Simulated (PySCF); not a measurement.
# From one method to the next for Ra⁺, part 4 of 4

PySCF 2.14.0; each run moves one setting of the base script, with the edits that it forces. Earlier steps stand in the parts before.

## (7) Mn15l (UKS)

Edit 5 changes functional: none (Hartree–Fock) → mn15l; SCF type: UHF → UKS; step after the SCF: mp2 → analyze.

input.py reads:

```python
from pyscf import gto, dft

mol = gto.M(
    atom='Ra 0 0 0',
    basis='jorge-tzp-dkh',
    charge=1,
    spin=1,
    verbose=4,
)
mf = dft.UKS(mol, xc='mn15l')
mf = mf.sfx2c1e()
mf.kernel()
mf.analyze()
print('orbital energies (hartree):', [e[max(0, n-3):n+3].round(4) for e, n in zip(mf.mo_energy, mol.nelec)])
```

Run with:

```console
$ python input.py
```

The program printed:

```text
[... 36 set-up lines left out, the same as in an earlier log ...]
XC functionals = mn15l
    H. S. Yu, X. He, and D. G. Truhlar.,  J. Chem. Theory Comput. 12, 1280-1293 (2016)
    H. S. Yu, X. He, and D. G. Truhlar.,  J. Chem. Theory Comput. 12, 1280-1293 (2016)
[... 15 set-up lines left out, the same as in an earlier log ...]
init E= -24953.2229999108
[... the frontier-level lines of each cycle are left out ...]

cycle= 1 E= -24966.6433783481  delta_E= -13.4  |g|= 0.844  |ddm|= 2.25
cycle= 2 E= -24966.6576978173  delta_E= -0.0143  |g|= 0.144  |ddm|= 1.18
cycle= 3 E= -24966.6619862598  delta_E= -0.00429  |g|= 0.0565  |ddm|= 0.666
cycle= 4 E= -24966.662912183  delta_E= -0.000926  |g|= 0.00127  |ddm|= 0.202
cycle= 5 E= -24966.6629128331  delta_E= -6.5e-07  |g|= 4.59e-05  |ddm|= 0.00835
cycle= 6 E= -24966.662912837  delta_E= -3.94e-09  |g|= 2.31e-06  |ddm|= 0.00123
cycle= 7 E= -24966.662912837  delta_E=    0  |g|= 1.92e-07  |ddm|= 2.08e-05
Extra cycle  E= -24966.662912837  delta_E=    0  |g|= 3.16e-08  |ddm|= 1.92e-06
converged SCF energy = -24966.662912837  <S^2> = 0.75000606  2S+1 = 2.0000061
**** SCF Summaries ****
Total Energy =                      -24966.662912837047770
Nuclear Repulsion Energy =               0.000000000000000
One-electron Energy =               -33836.582567765559361
Two-electron Energy =                 8869.919654928509772
Two-electron Coulomb Energy =         9326.094700283616476
DFT Exchange-Correlation Energy =     -456.175045355107500
**** MO energy ****
                             alpha | beta                alpha | beta
MO #1   energy= -3834.68028257909  | -3834.68000548448  occ= 1 | 1
MO #2   energy= -703.015648891557  | -703.015606848037  occ= 1 | 1
MO #3   energy= -599.210205640495  | -599.210183310867  occ= 1 | 1
MO #4   energy= -599.210205640488  | -599.21018331086   occ= 1 | 1
MO #5   energy= -599.210205640472  | -599.210183310845  occ= 1 | 1
MO #6   energy= -174.932007088972  | -174.931986483518  occ= 1 | 1
MO #7   energy= -145.872154968956  | -145.8721080325    occ= 1 | 1
MO #8   energy= -145.872154968932  | -145.872108032476  occ= 1 | 1
MO #9   energy= -145.872154968914  | -145.872108032458  occ= 1 | 1
MO #10  energy= -116.853467092062  | -116.853405233777  occ= 1 | 1
MO #11  energy= -116.853467092057  | -116.853405233774  occ= 1 | 1
MO #12  energy= -116.853467092052  | -116.853405233768  occ= 1 | 1
MO #13  energy= -116.853467092051  | -116.853405233768  occ= 1 | 1
MO #14  energy= -116.853467092047  | -116.853405233763  occ= 1 | 1
MO #15  energy= -43.3307387481218  | -43.3305153064302  occ= 1 | 1
MO #16  energy= -33.6306014100937  | -33.630308640183   occ= 1 | 1
MO #17  energy= -33.6306014096915  | -33.6303086397803  occ= 1 | 1
MO #18  energy= -33.6306014094226  | -33.6303086395118  occ= 1 | 1
MO #19  energy= -21.6208229806014  | -21.6204648993916  occ= 1 | 1
MO #20  energy= -21.6208229805705  | -21.620464899361   occ= 1 | 1
MO #21  energy= -21.6208229805676  | -21.6204648993582  occ= 1 | 1
MO #22  energy= -21.6208229805468  | -21.6204648993368  occ= 1 | 1
MO #23  energy= -21.6208229804602  | -21.6204648992502  occ= 1 | 1
MO #24  energy= -11.0348419523373  | -11.0345642382338  occ= 1 | 1
MO #25  energy= -11.034841952322   | -11.0345642382177  occ= 1 | 1
MO #26  energy= -11.0348419523197  | -11.0345642382151  occ= 1 | 1
MO #27  energy= -11.0348419523185  | -11.0345642382146  occ= 1 | 1
MO #28  energy= -11.0348419523091  | -11.0345642382053  occ= 1 | 1
MO #29  energy= -11.0348419523016  | -11.0345642381971  occ= 1 | 1
MO #30  energy= -11.0348419522745  | -11.0345642381711  occ= 1 | 1
MO #31  energy= -9.3837339746447   | -9.38290341951837  occ= 1 | 1
MO #32  energy= -6.49621702200338  | -6.49517413155131  occ= 1 | 1
MO #33  energy= -6.49621702197293  | -6.49517413152036  occ= 1 | 1
MO #34  energy= -6.49621702192498  | -6.49517413147284  occ= 1 | 1
MO #35  energy= -2.66679364478522  | -2.6648985030471   occ= 1 | 1
MO #36  energy= -2.66679364474525  | -2.66489850300857  occ= 1 | 1
MO #37  energy= -2.66679364474362  | -2.66489850300451  occ= 1 | 1
MO #38  energy= -2.66679364472481  | -2.66489850298615  occ= 1 | 1
MO #39  energy= -2.66679364471306  | -2.66489850297526  occ= 1 | 1
MO #40  energy= -1.51826752137735  | -1.51224763526359  occ= 1 | 1
MO #41  energy= -0.865345272684463 | -0.859299615964639 occ= 1 | 1
MO #42  energy= -0.865345272669902 | -0.859299615950092 occ= 1 | 1
MO #43  energy= -0.865345272662708 | -0.859299615942885 occ= 1 | 1
MO #44  energy= -0.281530189075495 | -0.25205080005423  occ= 1 | 0
MO #45  energy= -0.170677099866728 | -0.184278034178281 occ= 0 | 0
MO #46  energy= -0.170677099857151 | -0.184278034169383 occ= 0 | 0
MO #47  energy= -0.170677099852703 | -0.18427803416551  occ= 0 | 0
MO #48  energy= -0.170677099850227 | -0.184278034162404 occ= 0 | 0
MO #49  energy= -0.170677099845009 | -0.184278034158389 occ= 0 | 0
MO #50  energy= -0.0898231861618317 | -0.0726820987765997 occ= 0 | 0
MO #51  energy= 0.219121841875847  | 0.202588352008853  occ= 0 | 0
MO #52  energy= 0.219121841887403  | 0.202588352019511  occ= 0 | 0
MO #53  energy= 0.219121841897037  | 0.202588352030515  occ= 0 | 0
MO #54  energy= 0.397505172022236  | 0.357134759959636  occ= 0 | 0
MO #55  energy= 0.397505172028651  | 0.357134759967795  occ= 0 | 0
MO #56  energy= 0.397505172031837  | 0.357134759970833  occ= 0 | 0
MO #57  energy= 0.397505172035813  | 0.357134759975194  occ= 0 | 0
MO #58  energy= 0.397505172054823  | 0.357134759992872  occ= 0 | 0
MO #59  energy= 0.542242685537049  | 0.520650369865088  occ= 0 | 0
MO #60  energy= 0.892173686766225  | 0.895238891301918  occ= 0 | 0
MO #61  energy= 0.892173686805778  | 0.895238891341773  occ= 0 | 0
MO #62  energy= 0.89217368681864   | 0.895238891354353  occ= 0 | 0
MO #63  energy= 0.892173686820045  | 0.895238891356201  occ= 0 | 0
MO #64  energy= 0.892173686827175  | 0.895238891362419  occ= 0 | 0
MO #65  energy= 0.89217368683231   | 0.895238891368847  occ= 0 | 0
MO #66  energy= 0.892173686840233  | 0.895238891375994  occ= 0 | 0
MO #67  energy= 4112.18510035037   | 4112.18603882928   occ= 0 | 0

To work with the spin densities directly, `use mulliken_meta_spin()` only printing them here.

 ** Mulliken spin pop alpha/beta on meta-lowdin orthogonal AOs **
 ** Mulliken Spin Density (per AO)  **
spin_pop of  0 Ra 1s        0.00000
spin_pop of  0 Ra 2s        0.00000
spin_pop of  0 Ra 3s        0.00000
spin_pop of  0 Ra 4s        0.00000
spin_pop of  0 Ra 5s        0.00000
spin_pop of  0 Ra 6s        0.00007
spin_pop of  0 Ra 7s        0.98671
spin_pop of  0 Ra 8s        0.01067
spin_pop of  0 Ra 9s        0.00035
spin_pop of  0 Ra 10s        0.00220
spin_pop of  0 Ra 2px       0.00000
spin_pop of  0 Ra 2py       0.00000
spin_pop of  0 Ra 2pz       0.00000
spin_pop of  0 Ra 3px       0.00000
spin_pop of  0 Ra 3py       0.00000
spin_pop of  0 Ra 3pz       0.00000
spin_pop of  0 Ra 4px       0.00000
spin_pop of  0 Ra 4py       0.00000
spin_pop of  0 Ra 4pz       0.00000
spin_pop of  0 Ra 5px       0.00000
spin_pop of  0 Ra 5py       0.00000
spin_pop of  0 Ra 5pz       0.00000
spin_pop of  0 Ra 6px      -0.00006
spin_pop of  0 Ra 6py      -0.00006
spin_pop of  0 Ra 6pz      -0.00006
spin_pop of  0 Ra 7px       0.00006
spin_pop of  0 Ra 7py       0.00006
spin_pop of  0 Ra 7pz       0.00006
spin_pop of  0 Ra 3dxy     -0.00000
spin_pop of  0 Ra 3dyz     -0.00000
spin_pop of  0 Ra 3dz^2    -0.00000
spin_pop of  0 Ra 3dxz     -0.00000
spin_pop of  0 Ra 3dx2-y2   -0.00000
spin_pop of  0 Ra 4dxy      0.00000
spin_pop of  0 Ra 4dyz      0.00000
spin_pop of  0 Ra 4dz^2     0.00000
spin_pop of  0 Ra 4dxz      0.00000
spin_pop of  0 Ra 4dx2-y2    0.00000
spin_pop of  0 Ra 5dxy     -0.00002
spin_pop of  0 Ra 5dyz     -0.00002
spin_pop of  0 Ra 5dz^2    -0.00002
spin_pop of  0 Ra 5dxz     -0.00002
spin_pop of  0 Ra 5dx2-y2   -0.00002
spin_pop of  0 Ra 6dxy      0.00002
spin_pop of  0 Ra 6dyz      0.00002
spin_pop of  0 Ra 6dz^2     0.00002
spin_pop of  0 Ra 6dxz      0.00002
spin_pop of  0 Ra 6dx2-y2    0.00002
spin_pop of  0 Ra 7dxy     -0.00000
spin_pop of  0 Ra 7dyz     -0.00000
spin_pop of  0 Ra 7dz^2    -0.00000
spin_pop of  0 Ra 7dxz     -0.00000
spin_pop of  0 Ra 7dx2-y2   -0.00000
spin_pop of  0 Ra 4f-3      0.00000
spin_pop of  0 Ra 4f-2      0.00000
spin_pop of  0 Ra 4f-1      0.00000
spin_pop of  0 Ra 4f+0      0.00000
spin_pop of  0 Ra 4f+1      0.00000
spin_pop of  0 Ra 4f+2      0.00000
spin_pop of  0 Ra 4f+3      0.00000
spin_pop of  0 Ra 5f-3     -0.00000
spin_pop of  0 Ra 5f-2     -0.00000
spin_pop of  0 Ra 5f-1     -0.00000
spin_pop of  0 Ra 5f+0     -0.00000
spin_pop of  0 Ra 5f+1     -0.00000
spin_pop of  0 Ra 5f+2     -0.00000
spin_pop of  0 Ra 5f+3     -0.00000
 ** Mulliken Spin Density (per atom)  **
spin density of  0 Ra =      1.00000
 ** Mulliken pop alpha/beta on meta-lowdin orthogonal AOs **
 ** Mulliken pop       alpha | beta **
pop of  0 Ra 1s        1.00000 | 1.00000
pop of  0 Ra 2s        0.99981 | 0.99981
pop of  0 Ra 3s        0.99986 | 0.99986
pop of  0 Ra 4s        0.99985 | 0.99985
pop of  0 Ra 5s        0.99987 | 0.99987
pop of  0 Ra 6s        0.99971 | 0.99964
pop of  0 Ra 7s        0.98678 | 0.00007
pop of  0 Ra 8s        0.01083 | 0.00016
pop of  0 Ra 9s        0.00064 | 0.00029
pop of  0 Ra 10s        0.00265 | 0.00045
pop of  0 Ra 2px       1.00000 | 1.00000
pop of  0 Ra 2py       1.00000 | 1.00000
pop of  0 Ra 2pz       1.00000 | 1.00000
pop of  0 Ra 3px       1.00000 | 1.00000
pop of  0 Ra 3py       1.00000 | 1.00000
pop of  0 Ra 3pz       1.00000 | 1.00000
pop of  0 Ra 4px       1.00000 | 1.00000
pop of  0 Ra 4py       1.00000 | 1.00000
pop of  0 Ra 4pz       1.00000 | 1.00000
pop of  0 Ra 5px       0.99999 | 0.99999
pop of  0 Ra 5py       0.99999 | 0.99999
pop of  0 Ra 5pz       0.99999 | 0.99999
pop of  0 Ra 6px       0.99933 | 0.99939
pop of  0 Ra 6py       0.99933 | 0.99939
pop of  0 Ra 6pz       0.99933 | 0.99939
pop of  0 Ra 7px       0.00068 | 0.00062
pop of  0 Ra 7py       0.00068 | 0.00062
pop of  0 Ra 7pz       0.00068 | 0.00062
pop of  0 Ra 3dxy      1.00000 | 1.00000
pop of  0 Ra 3dyz      1.00000 | 1.00000
pop of  0 Ra 3dz^2     1.00000 | 1.00000
pop of  0 Ra 3dxz      1.00000 | 1.00000
pop of  0 Ra 3dx2-y2    1.00000 | 1.00000
pop of  0 Ra 4dxy      0.99991 | 0.99991
pop of  0 Ra 4dyz      0.99991 | 0.99991
pop of  0 Ra 4dz^2     0.99991 | 0.99991
pop of  0 Ra 4dxz      0.99991 | 0.99991
pop of  0 Ra 4dx2-y2    0.99991 | 0.99991
pop of  0 Ra 5dxy      0.99870 | 0.99872
pop of  0 Ra 5dyz      0.99870 | 0.99872
pop of  0 Ra 5dz^2     0.99870 | 0.99872
pop of  0 Ra 5dxz      0.99870 | 0.99872
pop of  0 Ra 5dx2-y2    0.99870 | 0.99872
pop of  0 Ra 6dxy      0.00028 | 0.00027
pop of  0 Ra 6dyz      0.00028 | 0.00027
pop of  0 Ra 6dz^2     0.00028 | 0.00027
pop of  0 Ra 6dxz      0.00028 | 0.00027
pop of  0 Ra 6dx2-y2    0.00028 | 0.00027
pop of  0 Ra 7dxy      0.00111 | 0.00111
pop of  0 Ra 7dyz      0.00111 | 0.00111
pop of  0 Ra 7dz^2     0.00111 | 0.00111
pop of  0 Ra 7dxz      0.00111 | 0.00111
pop of  0 Ra 7dx2-y2    0.00111 | 0.00111
pop of  0 Ra 4f-3      0.99996 | 0.99996
pop of  0 Ra 4f-2      0.99996 | 0.99996
pop of  0 Ra 4f-1      0.99996 | 0.99996
pop of  0 Ra 4f+0      0.99996 | 0.99996
pop of  0 Ra 4f+1      0.99996 | 0.99996
pop of  0 Ra 4f+2      0.99996 | 0.99996
pop of  0 Ra 4f+3      0.99996 | 0.99996
pop of  0 Ra 5f-3      0.00004 | 0.00004
pop of  0 Ra 5f-2      0.00004 | 0.00004
pop of  0 Ra 5f-1      0.00004 | 0.00004
pop of  0 Ra 5f+0      0.00004 | 0.00004
pop of  0 Ra 5f+1      0.00004 | 0.00004
pop of  0 Ra 5f+2      0.00004 | 0.00004
pop of  0 Ra 5f+3      0.00004 | 0.00004
In total            44.00000 | 43.00000
 ** Mulliken atomic charges   ( Nelec_alpha | Nelec_beta ) **
charge of  0Ra =      1.00000  (    44.00000     43.00000 )
Dipole moment(X, Y, Z, Debye): -0.00000,  0.00000, -0.00000
orbital energies (hartree): [array([-0.8653, -0.8653, -0.2815, -0.1707, -0.1707, -0.1707]), array([-0.8593, -0.8593, -0.8593, -0.2521, -0.1843, -0.1843])]
```

Run time: 6.2 s. Hardware: 1 thread, shared host.

Result: E(SCF) = -24966.662913 Eh, 7 cycles, ⟨S²⟩ = 0.750.

## (8) Comparison

This closing draws on all 4 parts.

```
         run  E(SCF) (hartree)  from base (eV)  cycles  gap, α spin (eV)                            after the SCF
        base     -24948.022745               0       7              7.93  MP2 correlation -10.815 eV, core frozen
   pbe (UKS)     -24954.620939  not comparable       6              2.29                                      n/a
b3pw91 (UKS)     -24955.257556  not comparable       7              3.41                                      n/a
   SCF alone     -24948.022745          0.0000       7              7.93                                      n/a
  m06l (UKS)     -24953.610853  not comparable       7              2.61                                      n/a
 mn15l (UKS)     -24966.662913  not comparable       7              3.02                                      n/a
```

Wall time on 1 thread, shared host, start-up included: base 2.5 s; pbe (UKS) 4 s; b3pw91 (UKS) 4.4 s; SCF alone 2.1 s; m06l (UKS) 6 s; mn15l (UKS) 6.2 s.

In words: The α-spin gap between the frontier levels is 2.3 eV with pbe (0 % exact exchange) and 3.4 eV with b3pw91 (20 %): exact exchange opens it. Total energies of different functionals can't be compared with each other; differences within one functional can.
